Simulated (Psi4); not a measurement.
**SiH3I (SMILES [SiH3]I): PBE/def2-TZVP (core potential)**

Aim: the vertical singlet–triplet gap of SiH3I at PBE/def2-TZVP (core potential), from 2 runs. 

Program for the calculation: Psi4 1.11.

10 further runs of the same task are left out: 8 that didn't finish, 2 set aside as unsound or not needed.

### Step 1. The structure to begin with

SiH3I: 5 atoms, total charge 0, spin state singlet. SMILES: `[SiH3]I`. Geometry: relaxed at PBE0-D4/def2-TZVP.

Bond lengths: Si1–I2 2.439 Å, Si1–H3 1.481 Å, Si1–H4 1.481 Å, Si1–H5 1.481 Å. Angles: I2–Si1–H3 108.5°, I2–Si1–H4 108.5°, I2–Si1–H5 108.4°, H3–Si1–H4 110.5°, H3–Si1–H5 110.5°, H4–Si1–H5 110.5°.

### Step 2. Energy and forces at PBE/def2-TZVP (core potential)

Input file h3isi.xyz:

```xyz
5
H3ISi
Si    -0.165600     0.069300    -0.077300
I      1.907700    -0.923300     0.737800
H     -1.144400     0.089000     1.033900
H     -0.671300    -0.755700    -1.198400
H      0.123500     1.447000    -0.537300
```

Input file run_ase.py:

```python
import numpy as np
from ase.calculators.psi4 import Psi4
from ase.io import read

atoms = read('h3isi.xyz')
calc = Psi4(atoms=atoms, method='pbe', basis='def2-TZVP', memory='1600MB', num_threads=1, charge=0, multiplicity=1, label='h3isi')
calc.psi4.set_options({'puream': True, 'e_convergence': 1e-09, 'd_convergence': 1e-08, 'scf_type': 'pk', 'dft_radial_points': 99, 'dft_spherical_points': 590})
atoms.calc = calc

forces = atoms.get_forces()
print(f'energy: {atoms.get_potential_energy():.6f} eV')
print('forces / eV A^-1')
print(np.round(forces, 5))
```

Launch:

```
$ python run_ase.py
```

h3isi.dat:

```text
[...]
    !!!  WARNING: ECP capability is in beta. Please check occupations closely.  !!!
[...]
  Running in c1 symmetry.
[...]
  Nuclear repulsion =  103.891267766169136
[...]
  Multiplicity = 1
[...]
  Nalpha       = 21
  Nbeta        = 21
[...]
    Number of basis functions: 105
[...]
   @RKS iter   1:  -588.54571624382197   -2.04703e+00   8.57523e-03 ADIIS/DIIS
[...]
   @RKS iter  11:  -588.86903797469915   -8.18545e-12   2.18215e-09 DIIS
[...]
    Orbital Energies [Eh]
    ---------------------
    Doubly Occupied:
       1A    -65.434368     2A     -6.609970     3A     -5.081007
       4A     -4.675717     5A     -4.667310     6A     -4.667310
       7A     -3.493393     8A     -3.489461     9A     -3.489461
      10A     -1.813414    11A     -1.810577    12A     -1.810577
      13A     -1.803609    14A     -1.803609    15A     -0.647286
      16A     -0.494675    17A     -0.334920    18A     -0.334917
      19A     -0.313985    20A     -0.242683    21A     -0.242681
[...]
  @RKS Final Energy:  -588.86903797469915
   => Energetics <=
    Nuclear Repulsion Energy =            103.8912677661691362
    One-Electron Energy =               -1128.0379132117263907
    Two-Electron Energy =                 479.3485007753319564
    DFT Exchange-Correlation Energy =     -44.0708933044740050
    Empirical Dispersion Energy =           0.0000000000000000
    VV10 Nonlocal Energy =                  0.0000000000000000
    Total Energy =                       -588.8690379746991539
[...]
 Multipole Moments:
 ------------------------------------------------------------------------------------
     Multipole            Electronic (a.u.)      Nuclear  (a.u.)        Total (a.u.)
 ------------------------------------------------------------------------------------
 L = 1.  Multiply by 2.5417464519 to convert [e a0] to [Debye]
 Dipole X            :         35.6087164          -35.9529848           -0.3442684
 Dipole Y            :        -17.0479597           17.2127590            0.1647994
 Dipole Z            :         13.9991595          -14.1345210           -0.1353616
 Magnitude           :                                                    0.4049720
[...]
  -Total Gradient:
     Atom            X                  Y                   Z
    ------   -----------------  -----------------  -----------------
       1        0.000113659287    -0.000060692226     0.000044880698
       2       -0.003663046591     0.001755524979    -0.001439359460
       3        0.002505907272    -0.000177007491    -0.002418381688
       4        0.001426619081     0.001742670726     0.002658359730
       5       -0.000377530636    -0.003263646939     0.001156893666
[...]
```

On the terminal:

```text
energy: -16023.942710 eV
forces / eV A^-1
[[-0.00584  0.00312 -0.00231]
 [ 0.18836 -0.09027  0.07401]
 [-0.12886  0.0091   0.12436]
 [-0.07336 -0.08961 -0.1367 ]
 [ 0.01941  0.16782 -0.05949]]
```

It took 35 s on 1 thread of Intel Xeon Platinum 8259CL at 2.50GHz (Skylake/Cascade Lake), shared host; peak memory 0.65 GiB.

### Step 3. The triplet: a single-point energy at UPBE/def2-TZVP (core potential)

Input file h3isi.json:

```json
{
 "schema_name": "qcschema_input",
 "schema_version": 1,
 "molecule": {
  "schema_name": "qcschema_molecule",
  "schema_version": 2,
  "symbols": ["Si", "I", "H", "H", "H"],
  "geometry": [-0.31293865, 0.13095802, -0.14607583, 3.60503053, -1.74478413, 1.39423993, -2.16260258, 0.16818563, 1.95378784, -1.26857315, -1.42806603, -2.26464779, 0.23338118, 2.7344337, -1.01534985],
  "molecular_charge": 0,
  "molecular_multiplicity": 3,
  "fix_symmetry": "c1",
  "fix_com": true,
  "fix_orientation": true
 },
 "driver": "energy",
 "model": {
  "method": "pbe",
  "basis": "def2-TZVP"
 },
 "keywords": {
  "reference": "uks",
  "puream": true,
  "e_convergence": 1e-09,
  "d_convergence": 1e-08,
  "scf_type": "pk",
  "dft_radial_points": 99,
  "dft_spherical_points": 590,
  "maxiter": 100
 }
}
```

Launch:

```
$ psi4 --qcschema h3isi.json -n 1 --memory 1600MB
```

stdout:

```text
[...]
    !!!  WARNING: ECP capability is in beta. Please check occupations closely.  !!!
[...]
  Running in c1 symmetry.
[...]
  Nuclear repulsion =  103.891267759660039
[...]
  Multiplicity = 3
[...]
  Nalpha       = 22
  Nbeta        = 20
[...]
    Number of basis functions: 105
[...]
   @UKS iter   1:  -588.35560335892046   -1.85672e+00   8.51317e-03 ADIIS/DIIS
[...]
   @UKS iter  31:  -588.68346031283897   -5.28644e-11   4.15610e-09 DIIS
[...]
   @S^2 Observed:                2.002861409E+00
[...]
    Orbital Energies [Eh]
    ---------------------
    Alpha Occupied:
       1A    -65.386256     2A     -6.664265     3A     -5.039233
       4A     -4.733986     5A     -4.722184     6A     -4.717409
       7A     -3.450900     8A     -3.448758     9A     -3.447375
      10A     -1.872016    11A     -1.869552    12A     -1.865549
      13A     -1.855661    14A     -1.855592    15A     -0.700118
      16A     -0.492776    17A     -0.347335    18A     -0.336727
      19A     -0.326933    20A     -0.305207    21A     -0.277271
      22A     -0.077585
    Alpha Virtual:
      23A     -0.008552    24A     -0.003976    25A      0.004455
[...]
  @UKS Final Energy:  -588.68346031283897
   => Energetics <=
    Nuclear Repulsion Energy =            103.8912677596600389
    One-Electron Energy =               -1127.1642252252565868
    Two-Electron Energy =                 478.6449858402033897
    DFT Exchange-Correlation Energy =     -44.0554886874458305
    Empirical Dispersion Energy =           0.0000000000000000
    VV10 Nonlocal Energy =                  0.0000000000000000
    Total Energy =                       -588.6834603128389745
[...]
 Multipole Moments:
 ------------------------------------------------------------------------------------
     Multipole            Electronic (a.u.)      Nuclear  (a.u.)        Total (a.u.)
 ------------------------------------------------------------------------------------
 L = 1.  Multiply by 2.5417464519 to convert [e a0] to [Debye]
 Dipole X            :        -82.1988997           82.5468276            0.3479279
 Dipole Y            :         40.0671701          -40.3116377           -0.2444675
 Dipole Z            :        -31.3187768           31.4847268            0.1659501
 Magnitude           :                                                    0.4564620
[...]
```

The result, in JSON:

```text
{
 "driver": "energy",
 "model": {
  "method": "pbe",
  "basis": "def2-TZVP"
 },
 "success": true,
 "return_result": -588.683460312839,
 "properties": {
  "calcinfo_nbasis": 105,
  "calcinfo_nmo": 105,
  "calcinfo_nalpha": 22,
  "calcinfo_nbeta": 20,
  "calcinfo_natom": 5,
  "nuclear_repulsion_energy": 103.89126775966004,
  "return_energy": -588.683460312839,
  "scf_one_electron_energy": -1127.1642252252566,
  "scf_two_electron_energy": 478.6449858402034,
  "scf_xc_energy": -44.05548868744583,
  "scf_dipole_moment": [0.3479278537410124, -0.24446752353692602, 0.16595007412320584],
  "scf_total_energy": -588.683460312839,
  "scf_iterations": 31
 }
}
```

It took 63 s on 1 thread of Intel Xeon Platinum 8259CL at 2.50GHz (Skylake/Cascade Lake), shared host; peak memory 0.65 GiB.

### Step 4. Outcome

Level: PBE/def2-TZVP (core potential).

| quantity | value |
| --- | --- |
| singlet: total energy | -588.86904 Eh |
| singlet: dipole moment | 1.03 D |
| singlet: HOMO energy | -6.60 eV |
| singlet: LUMO energy | -1.63 eV |
| singlet: HOMO–LUMO gap | 4.97 eV |
| singlet: largest force on an atom | 0.222 eV/Å |
| triplet: total energy | -588.68346 Eh |
| triplet: dipole moment | 1.16 D |
| triplet: HOMO energy (highest over α and β) | -2.11 eV |
| triplet: ⟨S²⟩ | 2.003 |
| vertical energy of the triplet above the singlet | 5.050 eV |

In words: At this shape the triplet lies 5.05 eV (487 kJ/mol) above the singlet.
